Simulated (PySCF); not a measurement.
# CH₂Br₂: NMR shieldings, spin-spin couplings, relativistic core levels

Aim: compute the NMR shieldings, spin-spin couplings, relativistic core levels of CH₂Br₂ (`BrCBr`).

Computed with PySCF 2.14.0 and routines of our own; the level stands in each step. Atoms count from 0.

### 1 The starting structure

5 atoms, charge 0, multiplicity 1; geometry from: GFN2-xTB.

### 2 Optimising the geometry at PBE0-D3(BJ)/def2-SVP

Job settings and geometry (Å):

```
{"job": {"xc": "PBE0", "basis": "def2-SVP", "d3": "d3bj", "grid": 1, "maxiter": 30, "shake": 0.01, "kind": "geom"}, "charge": 0, "multiplicity": 1}
Br    -1.575850     0.888990    -0.025250
C     -0.006480    -0.191830     0.001170
Br     1.604580     0.866420    -0.048080
H      0.026830    -0.763570     0.920870
H     -0.015510    -0.833970    -0.886590
```

Command:

```bash
> OMP_NUM_THREADS=1 python heavy_run.py task.json out
```

One launch serves the whole session: the jobs run in the order shown.

Log:

```text
step   0  E = -5186.31872222  max force = 0.007350
step   1  E = -5186.31910812  max force = 0.002814
step   2  E = -5186.31914953  max force = 0.000825
step   3  E = -5186.31915234  max force = 0.000365
optimisation converged
```

It took 12 s on 1 thread of Arm Neoverse V1, shared host; peak memory 0.36 GiB.

Step by step:

| step | energy from step 0 (eV) | largest force component (eV/Å) |
| --- | --- | --- |
| 0 | 0.0000 | 0.3780 |
| 1 | -0.0105 | 0.1447 |
| 2 | -0.0116 | 0.0424 |
| 3 | -0.0117 | 0.0188 |

Close pairs (by a distance rule), those that changed most:

| bond | before (Å) | after (Å) | change (Å) |
| --- | --- | --- | --- |
| Br0–C1 | 1.906 | 1.924 | +0.018 |
| C1–H3 | 1.083 | 1.094 | +0.011 |
| C1–Br2 | 1.928 | 1.922 | -0.006 |
| C1–H4 | 1.096 | 1.094 | -0.001 |

The final coordinates are the input of the step that follows.

| at the end point | value |
| --- | --- |
| point group (found at 0.08 Å tolerance) | C2v |
| rotational constants (GHz, main isotopes) | 26.811, 1.224, 1.180 |
| dipole moment (D) | 1.48 |

### 3 NMR shieldings: PBE/pcJ-1 Br:dyall-v2z, spin–orbit

Job settings and geometry (Å):

```
{"job": {"kind": "hnmr", "xc": "PBE", "basis": {"default": "pcJ-1", "Br": "dyall-v2z"}, "rel": "so"}, "charge": 0, "multiplicity": 1}
Br    -1.634295     0.904494     0.030504
C     -0.020020    -0.141521     0.039307
Br     1.590377     0.895480    -0.120055
H      0.021132    -0.685651     0.987732
H     -0.062819    -0.829326    -0.810861
```

Level: PBE/pcJ-1 Br:dyall-v2z GIAO NMR shielding, X2C with spin-orbit coupling, screened-nuclear two-electron part, Gaussian nuclei, gas phase.

Log:

```text
spin-free SCF
coarse grid: 24792 points
cycle   1  E = -5251.1845949767  dE = -4.114e-02  |g| = 3.927e-01  |ddm| = 1.986e+00
cycle   2  E = -5251.1845989419  dE = -3.965e-06  |g| = 1.864e-01  |ddm| = 4.246e-01
cycle   3  E = -5251.1795210050  dE =  5.078e-03  |g| = 2.224e-01  |ddm| = 3.798e-01
cycle   4  E = -5251.1925033395  dE = -1.298e-02  |g| = 4.584e-02  |ddm| = 2.026e-01
cycle   5  E = -5251.1928041207  dE = -3.008e-04  |g| = 3.143e-03  |ddm| = 2.568e-02
cycle   6  E = -5251.1928063736  dE = -2.253e-06  |g| = 1.021e-03  |ddm| = 4.301e-03
final grid: 48104 points
cycle   7  E = -5251.1932205093  dE = -1.666e-07  |g| = 1.796e-03  |ddm| = 2.281e-03
cycle   8  E = -5251.1932200927  dE =  4.166e-07  |g| = 1.749e-03  |ddm| = 2.517e-03
cycle   9  E = -5251.1932205874  dE = -4.947e-07  |g| = 9.891e-04  |ddm| = 2.054e-03
cycle  10  E = -5251.1932208132  dE = -2.258e-07  |g| = 3.470e-04  |ddm| = 1.027e-03
cycle  11  E = -5251.1932208393  dE = -2.608e-08  |g| = 4.518e-05  |ddm| = 3.137e-04
cycle  12  E = -5251.1932208395  dE = -2.528e-10  |g| = 5.094e-06  |ddm| = 3.624e-05
converged SCF energy = -5251.1932208395
two-component SCF
cycle   1  E = -5251.0593992289  dE = -5.251e+03  |FDS-SDF| = 3.106e+01
cycle   2  E = -5251.3497806347  dE = -2.904e-01  |FDS-SDF| = 1.127e-02
cycle   3  E = -5251.3497792604  dE =  1.374e-06  |FDS-SDF| = 4.546e-03
cycle   4  E = -5251.3497770916  dE =  2.169e-06  |FDS-SDF| = 4.387e-03
cycle   5  E = -5251.3497812452  dE = -4.154e-06  |FDS-SDF| = 1.478e-03
cycle   6  E = -5251.3497816093  dE = -3.641e-07  |FDS-SDF| = 5.296e-05
cycle   7  E = -5251.3497816095  dE = -2.383e-10  |FDS-SDF| = 1.164e-05
converged, E = -5251.3497816095

Field gradients (au) and densities at the nuclei (bohr^-3)
atom        Vxx        Vyy        Vzz        centre      nuclear mean
  0 Br    -3.9565    -4.5716     8.5281      40852.409      40792.476
  1 C      0.0297     0.3578    -0.3875        126.178        126.176
  2 Br    -3.9545    -4.5732     8.5278      40852.406      40792.472
  3 H     -0.1348    -0.1465     0.2813          0.479          0.479
  4 H     -0.1347    -0.1463     0.2810          0.479          0.479
without picture change
  0 Br                           8.8143                     66307.270
  2 Br                           8.8140                     66307.265

Core orbital energies (eV)
atom   shell        mean    spread
  0 Br 1s       -13301.019   0.000
  0 Br 2s        -1730.262   0.000
  0 Br 3s         -236.933   0.000
  0 Br 4s          -20.278   0.000
  0 Br 2p1/2     -1557.717   0.000
  0 Br 2p3/2     -1510.703   0.089
  0 Br 3p1/2      -177.035   0.000
  0 Br 3p3/2      -170.226   0.276
  0 Br 3d3/2       -66.426   0.279
  0 Br 3d5/2       -65.364   0.378
  2 Br 1s       -13301.025   0.000
  2 Br 2s        -1730.268   0.000
  2 Br 3s         -236.939   0.000
  2 Br 4s          -20.288   0.000
  2 Br 2p1/2     -1557.723   0.000
  2 Br 2p3/2     -1510.709   0.089
  2 Br 3p1/2      -177.041   0.000
  2 Br 3p3/2      -170.232   0.275
  2 Br 3d3/2       -66.432   0.279
  2 Br 3d5/2       -65.370   0.378

Shielding tensors (ppm)
atom      isotropic    diamagn.    paramagn.     s11        s22        s33       span
  0 Br     2300.11     2984.94     -684.84    1628.39    2146.24    3125.69    1497.30
  1 C       157.28      244.59      -87.31     112.47     157.49     201.88      89.41
  2 Br     2302.74     2984.96     -682.22    1634.03    2150.27    3123.93    1489.90
  3 H        26.18       27.53       -1.35      17.16      28.41      32.97      15.81
  4 H        26.17       27.52       -1.35      17.15      28.40      32.96      15.81
```

Wall time 24 s (1 thread of Arm Neoverse V1, shared host); peak memory 0.91 GiB.

In short:

| quantity | value |
| --- | --- |
| energy from spin-orbit coupling | -0.1566 Eh |

### 4 Spin-spin couplings: PBE/pcJ-1 Br:dyall-v2z, spin–orbit

Job settings and geometry (Å):

```
{"job": {"kind": "hj", "xc": "PBE", "basis": {"default": "pcJ-1", "Br": "dyall-v2z"}, "rel": "so", "atoms": [0]}, "charge": 0, "multiplicity": 1}
Br    -1.634295     0.904494     0.030504
C     -0.020020    -0.141521     0.039307
Br     1.590377     0.895480    -0.120055
H      0.021132    -0.685651     0.987732
H     -0.062819    -0.829326    -0.810861
```

Method: PBE/pcJ-1 Br:dyall-v2z indirect spin-spin coupling, X2C with spin-orbit coupling, screened-nuclear two-electron part, Gaussian nuclei, gas phase.

Log:

```text
spin-free SCF
coarse grid: 24792 points
cycle   1  E = -5251.1845949767  dE = -4.114e-02  |g| = 3.927e-01  |ddm| = 1.986e+00
cycle   2  E = -5251.1845989419  dE = -3.965e-06  |g| = 1.864e-01  |ddm| = 4.246e-01
cycle   3  E = -5251.1795210050  dE =  5.078e-03  |g| = 2.224e-01  |ddm| = 3.798e-01
cycle   4  E = -5251.1925033395  dE = -1.298e-02  |g| = 4.584e-02  |ddm| = 2.026e-01
cycle   5  E = -5251.1928041207  dE = -3.008e-04  |g| = 3.143e-03  |ddm| = 2.568e-02
cycle   6  E = -5251.1928063736  dE = -2.253e-06  |g| = 1.021e-03  |ddm| = 4.301e-03
final grid: 48104 points
cycle   7  E = -5251.1932205093  dE = -1.666e-07  |g| = 1.796e-03  |ddm| = 2.281e-03
cycle   8  E = -5251.1932200927  dE =  4.166e-07  |g| = 1.749e-03  |ddm| = 2.517e-03
cycle   9  E = -5251.1932205874  dE = -4.947e-07  |g| = 9.891e-04  |ddm| = 2.054e-03
cycle  10  E = -5251.1932208132  dE = -2.258e-07  |g| = 3.470e-04  |ddm| = 1.027e-03
cycle  11  E = -5251.1932208393  dE = -2.608e-08  |g| = 4.518e-05  |ddm| = 3.137e-04
cycle  12  E = -5251.1932208395  dE = -2.528e-10  |g| = 5.094e-06  |ddm| = 3.624e-05
converged SCF energy = -5251.1932208395
two-component SCF
cycle   1  E = -5251.0593992289  dE = -5.251e+03  |FDS-SDF| = 3.106e+01
cycle   2  E = -5251.3497806347  dE = -2.904e-01  |FDS-SDF| = 1.127e-02
cycle   3  E = -5251.3497792604  dE =  1.374e-06  |FDS-SDF| = 4.546e-03
cycle   4  E = -5251.3497770916  dE =  2.169e-06  |FDS-SDF| = 4.387e-03
cycle   5  E = -5251.3497812452  dE = -4.154e-06  |FDS-SDF| = 1.478e-03
cycle   6  E = -5251.3497816093  dE = -3.641e-07  |FDS-SDF| = 5.296e-05
cycle   7  E = -5251.3497816095  dE = -2.383e-10  |FDS-SDF| = 1.164e-05
converged, E = -5251.3497816095

Indirect spin-spin couplings
  i        j     bonds      J/Hz   K/1e19 T2/J   anisotropy/Hz
  0  79Br   1  13C    1     -137.41     -180.92       106.6
  0  79Br   2  79Br   2      101.95      134.29       -44.7
  0  79Br   3   1H    2       20.23        6.70       -25.9
  0  79Br   4   1H    2       20.23        6.70       -25.9
```

Wall time 19 s (1 thread of Arm Neoverse V1, shared host); peak memory 0.66 GiB.

Key values:

| quantity | value |
| --- | --- |
| energy from spin-orbit coupling | -0.1566 Eh |

### 5 Relativistic core levels: PBE/pcJ-1 Br:dyall-v2z, spin–orbit

Job settings and geometry (Å):

```
{"job": {"kind": "hxps", "xc": "PBE", "basis": {"default": "pcJ-1", "Br": "dyall-v2z"}, "rel": "so", "holes": [[0, "3d"]]}, "charge": 0, "multiplicity": 1}
Br    -1.634295     0.904494     0.030504
C     -0.020020    -0.141521     0.039307
Br     1.590377     0.895480    -0.120055
H      0.021132    -0.685651     0.987732
H     -0.062819    -0.829326    -0.810861
```

With the program's defaults for keys left out, this is: PBE/pcJ-1 Br:dyall-v2z core ionisation, delta-SCF with one localised hole, X2C with spin-orbit coupling, screened-nuclear two-electron part, Gaussian nuclei, gas phase.

Log:

```text
spin-free SCF
coarse grid: 24792 points
cycle   1  E = -5251.1845949767  dE = -4.114e-02  |g| = 3.927e-01  |ddm| = 1.986e+00
cycle   2  E = -5251.1845989419  dE = -3.965e-06  |g| = 1.864e-01  |ddm| = 4.246e-01
cycle   3  E = -5251.1795210050  dE =  5.078e-03  |g| = 2.224e-01  |ddm| = 3.798e-01
cycle   4  E = -5251.1925033395  dE = -1.298e-02  |g| = 4.584e-02  |ddm| = 2.026e-01
cycle   5  E = -5251.1928041207  dE = -3.008e-04  |g| = 3.143e-03  |ddm| = 2.568e-02
cycle   6  E = -5251.1928063736  dE = -2.253e-06  |g| = 1.021e-03  |ddm| = 4.301e-03
final grid: 48104 points
cycle   7  E = -5251.1932205093  dE = -1.666e-07  |g| = 1.796e-03  |ddm| = 2.281e-03
cycle   8  E = -5251.1932200927  dE =  4.166e-07  |g| = 1.749e-03  |ddm| = 2.517e-03
cycle   9  E = -5251.1932205874  dE = -4.947e-07  |g| = 9.891e-04  |ddm| = 2.054e-03
cycle  10  E = -5251.1932208132  dE = -2.258e-07  |g| = 3.470e-04  |ddm| = 1.027e-03
cycle  11  E = -5251.1932208393  dE = -2.608e-08  |g| = 4.518e-05  |ddm| = 3.137e-04
cycle  12  E = -5251.1932208395  dE = -2.528e-10  |g| = 5.094e-06  |ddm| = 3.624e-05
converged SCF energy = -5251.1932208395
two-component SCF
cycle   1  E = -5251.0593992289  dE = -5.251e+03  |FDS-SDF| = 3.106e+01
cycle   2  E = -5251.3497806347  dE = -2.904e-01  |FDS-SDF| = 1.127e-02
cycle   3  E = -5251.3497792604  dE =  1.374e-06  |FDS-SDF| = 4.546e-03
cycle   4  E = -5251.3497770916  dE =  2.169e-06  |FDS-SDF| = 4.387e-03
cycle   5  E = -5251.3497812452  dE = -4.154e-06  |FDS-SDF| = 1.478e-03
cycle   6  E = -5251.3497816093  dE = -3.641e-07  |FDS-SDF| = 5.296e-05
cycle   7  E = -5251.3497816095  dE = -2.383e-10  |FDS-SDF| = 1.164e-05
converged, E = -5251.3497816095

Field gradients (au) and densities at the nuclei (bohr^-3)
atom        Vxx        Vyy        Vzz        centre      nuclear mean
  0 Br    -3.9565    -4.5716     8.5281      40852.409      40792.476
  1 C      0.0297     0.3578    -0.3875        126.178        126.176
  2 Br    -3.9545    -4.5732     8.5278      40852.406      40792.472
  3 H     -0.1348    -0.1465     0.2813          0.479          0.479
  4 H     -0.1347    -0.1463     0.2810          0.479          0.479
without picture change
  0 Br                           8.8143                     66307.270
  2 Br                           8.8140                     66307.265

Core orbital energies (eV)
atom   shell        mean    spread
  0 Br 1s       -13301.019   0.000
  0 Br 2s        -1730.262   0.000
  0 Br 3s         -236.933   0.000
  0 Br 4s          -20.278   0.000
  0 Br 2p1/2     -1557.717   0.000
  0 Br 2p3/2     -1510.703   0.089
  0 Br 3p1/2      -177.035   0.000
  0 Br 3p3/2      -170.226   0.276
  0 Br 3d3/2       -66.426   0.279
  0 Br 3d5/2       -65.364   0.378
  2 Br 1s       -13301.025   0.000
  2 Br 2s        -1730.268   0.000
  2 Br 3s         -236.939   0.000
  2 Br 4s          -20.288   0.000
  2 Br 2p1/2     -1557.723   0.000
  2 Br 2p3/2     -1510.709   0.089
  2 Br 3p1/2      -177.041   0.000
  2 Br 3p3/2      -170.232   0.275
  2 Br 3d3/2       -66.432   0.279
  2 Br 3d5/2       -65.370   0.378

hole in 3d5/2 of atom 0
cycle   1  E = -5248.1854503300  dE = -5.248e+03  |FDS-SDF| = 2.210e+00
cycle   2  E = -5247.7922698931  dE =  3.932e-01  |FDS-SDF| = 2.841e+00
cycle   3  E = -5248.5165186065  dE = -7.242e-01  |FDS-SDF| = 4.155e-01
cycle   4  E = -5248.5021983661  dE =  1.432e-02  |FDS-SDF| = 4.651e-01
cycle   5  E = -5248.5526277059  dE = -5.043e-02  |FDS-SDF| = 8.115e-02
cycle   6  E = -5248.5541784426  dE = -1.551e-03  |FDS-SDF| = 3.049e-02
cycle   7  E = -5248.5543433736  dE = -1.649e-04  |FDS-SDF| = 6.172e-03
cycle   8  E = -5248.5543517054  dE = -8.332e-06  |FDS-SDF| = 1.641e-03
cycle   9  E = -5248.5543524215  dE = -7.161e-07  |FDS-SDF| = 2.395e-04
cycle  10  E = -5248.5543524435  dE = -2.204e-08  |FDS-SDF| = 6.178e-05
converged, E = -5248.5543524435

Core binding energies (eV)
atom   line    delta-SCF   -orbital   splitting
  0 Br 3d5/2       75.98      65.36     1.062
```

Wall time 16 s (1 thread of Arm Neoverse V1, shared host); peak memory 0.66 GiB.

Key values:

| quantity | value |
| --- | --- |
| energy from spin-orbit coupling | -0.1566 Eh |

### 6 NMR shieldings: PBE/pcJ-1 Br:dyall-v2z, non-relativistic

Job settings and geometry (Å):

```
{"job": {"kind": "hnmr", "xc": "PBE", "basis": {"default": "pcJ-1", "Br": "dyall-v2z"}, "rel": "nr"}, "charge": 0, "multiplicity": 1}
Br    -1.634295     0.904494     0.030504
C     -0.020020    -0.141521     0.039307
Br     1.590377     0.895480    -0.120055
H      0.021132    -0.685651     0.987732
H     -0.062819    -0.829326    -0.810861
```

Method: PBE/pcJ-1 Br:dyall-v2z GIAO NMR shielding, non-relativistic, Gaussian nuclei, gas phase.

Log:

```text
non-relativistic SCF
coarse grid: 24792 points
cycle   1  E = -5186.7467416161  dE = -4.259e+01  |g| = 3.666e+00  |ddm| = 2.163e+00
cycle   2  E = -5186.7535116320  dE = -6.770e-03  |g| = 1.578e+00  |ddm| = 4.720e-01
cycle   3  E = -5186.7954681951  dE = -4.196e-02  |g| = 8.165e-01  |ddm| = 4.863e-01
cycle   4  E = -5186.8183437148  dE = -2.288e-02  |g| = 1.239e-01  |ddm| = 3.156e-01
cycle   5  E = -5186.8209069075  dE = -2.563e-03  |g| = 5.675e-02  |ddm| = 1.407e-01
cycle   6  E = -5186.8217098057  dE = -8.029e-04  |g| = 6.607e-03  |ddm| = 4.527e-02
cycle   7  E = -5186.8217194893  dE = -9.684e-06  |g| = 7.674e-04  |ddm| = 8.475e-03
final grid: 48104 points
cycle   8  E = -5186.8217298654  dE = -1.121e-08  |g| = 7.761e-04  |ddm| = 1.819e-03
cycle   9  E = -5186.8217298435  dE =  2.183e-08  |g| = 8.118e-04  |ddm| = 1.852e-03
cycle  10  E = -5186.8217300148  dE = -1.712e-07  |g| = 1.758e-04  |ddm| = 9.859e-04
cycle  11  E = -5186.8217300208  dE = -6.006e-09  |g| = 2.244e-05  |ddm| = 1.379e-04
converged SCF energy = -5186.8217300208
check of the scalar solution
cycle   1  E = -5186.8217300208  dE = -5.187e+03  |FDS-SDF| = 2.244e-05
cycle   2  E = -5186.8217300203  dE =  4.620e-10  |FDS-SDF| = 4.701e-05
converged, E = -5186.8217300203

Field gradients (au) and densities at the nuclei (bohr^-3)
atom        Vxx        Vyy        Vzz        centre      nuclear mean
  0 Br    -3.7459    -4.3032     8.0491      29281.324      29257.485
  1 C      0.0297     0.3585    -0.3882        125.592        125.589
  2 Br    -3.7439    -4.3046     8.0485      29281.322      29257.483
  3 H     -0.1346    -0.1465     0.2811          0.479          0.479
  4 H     -0.1344    -0.1464     0.2807          0.479          0.479

Core orbital energies (eV)
atom   shell        mean    spread
  0 Br 1s       -13086.647   0.000
  0 Br 2s        -1680.586   0.000
  0 Br 3s         -228.743   0.000
  0 Br 4s          -19.692   0.000
  0 Br 2p        -1514.799   0.135
  0 Br 3p         -170.765   0.427
  0 Br 3d          -67.447   0.418
  2 Br 1s       -13086.653   0.000
  2 Br 2s        -1680.592   0.000
  2 Br 3s         -228.749   0.000
  2 Br 4s          -19.702   0.000
  2 Br 2p        -1514.804   0.135
  2 Br 3p         -170.770   0.427
  2 Br 3d          -67.453   0.417

Shielding tensors (ppm)
atom      isotropic    diamagn.    paramagn.     s11        s22        s33       span
  0 Br     1990.80     3120.88    -1130.09    1277.67    1797.52    2897.20    1619.54
  1 C       117.46      245.11     -127.66      52.25     147.89     152.23      99.98
  2 Br     1993.59     3120.90    -1127.31    1283.60    1801.86    2895.31    1611.72
  3 H        25.95       27.42       -1.47      16.78      27.96      33.12      16.34
  4 H        25.95       27.42       -1.47      16.77      27.95      33.11      16.34
```

Run time: 5.9 s. Hardware: 1 thread of Arm Neoverse V1, shared host; peak memory 0.82 GiB.

### 7 Spin-spin couplings: PBE/pcJ-1 Br:dyall-v2z, non-relativistic

Job settings and geometry (Å):

```
{"job": {"kind": "hj", "xc": "PBE", "basis": {"default": "pcJ-1", "Br": "dyall-v2z"}, "rel": "nr", "atoms": [0]}, "charge": 0, "multiplicity": 1}
Br    -1.634295     0.904494     0.030504
C     -0.020020    -0.141521     0.039307
Br     1.590377     0.895480    -0.120055
H      0.021132    -0.685651     0.987732
H     -0.062819    -0.829326    -0.810861
```

With the program's defaults for keys left out, this is: PBE/pcJ-1 Br:dyall-v2z indirect spin-spin coupling, non-relativistic, Gaussian nuclei, gas phase.

Log:

```text
non-relativistic SCF
coarse grid: 24792 points
cycle   1  E = -5186.7467416161  dE = -4.259e+01  |g| = 3.666e+00  |ddm| = 2.163e+00
cycle   2  E = -5186.7535116320  dE = -6.770e-03  |g| = 1.578e+00  |ddm| = 4.720e-01
cycle   3  E = -5186.7954681951  dE = -4.196e-02  |g| = 8.165e-01  |ddm| = 4.863e-01
cycle   4  E = -5186.8183437148  dE = -2.288e-02  |g| = 1.239e-01  |ddm| = 3.156e-01
cycle   5  E = -5186.8209069075  dE = -2.563e-03  |g| = 5.675e-02  |ddm| = 1.407e-01
cycle   6  E = -5186.8217098057  dE = -8.029e-04  |g| = 6.607e-03  |ddm| = 4.527e-02
cycle   7  E = -5186.8217194893  dE = -9.684e-06  |g| = 7.674e-04  |ddm| = 8.475e-03
final grid: 48104 points
cycle   8  E = -5186.8217298654  dE = -1.121e-08  |g| = 7.761e-04  |ddm| = 1.819e-03
cycle   9  E = -5186.8217298435  dE =  2.183e-08  |g| = 8.118e-04  |ddm| = 1.852e-03
cycle  10  E = -5186.8217300148  dE = -1.712e-07  |g| = 1.758e-04  |ddm| = 9.859e-04
cycle  11  E = -5186.8217300208  dE = -6.006e-09  |g| = 2.244e-05  |ddm| = 1.379e-04
converged SCF energy = -5186.8217300208
two-component SCF
cycle   1  E = -5186.8217300208  dE = -5.187e+03  |FDS-SDF| = 2.244e-05
cycle   2  E = -5186.8217300203  dE =  5.102e-10  |FDS-SDF| = 4.701e-05
converged, E = -5186.8217300203

Indirect spin-spin couplings
  i        j     bonds      J/Hz   K/1e19 T2/J   anisotropy/Hz
  0  79Br   1  13C    1     -139.87     -184.15       151.6
  0  79Br   2  79Br   2      109.65      144.43       -74.2
  0  79Br   3   1H    2       19.12        6.33       -26.5
  0  79Br   4   1H    2       19.12        6.33       -26.5
```

Run time: 6.2 s. Hardware: 1 thread of Arm Neoverse V1, shared host; peak memory 0.56 GiB.

(Part 1 of 2 ends here.)
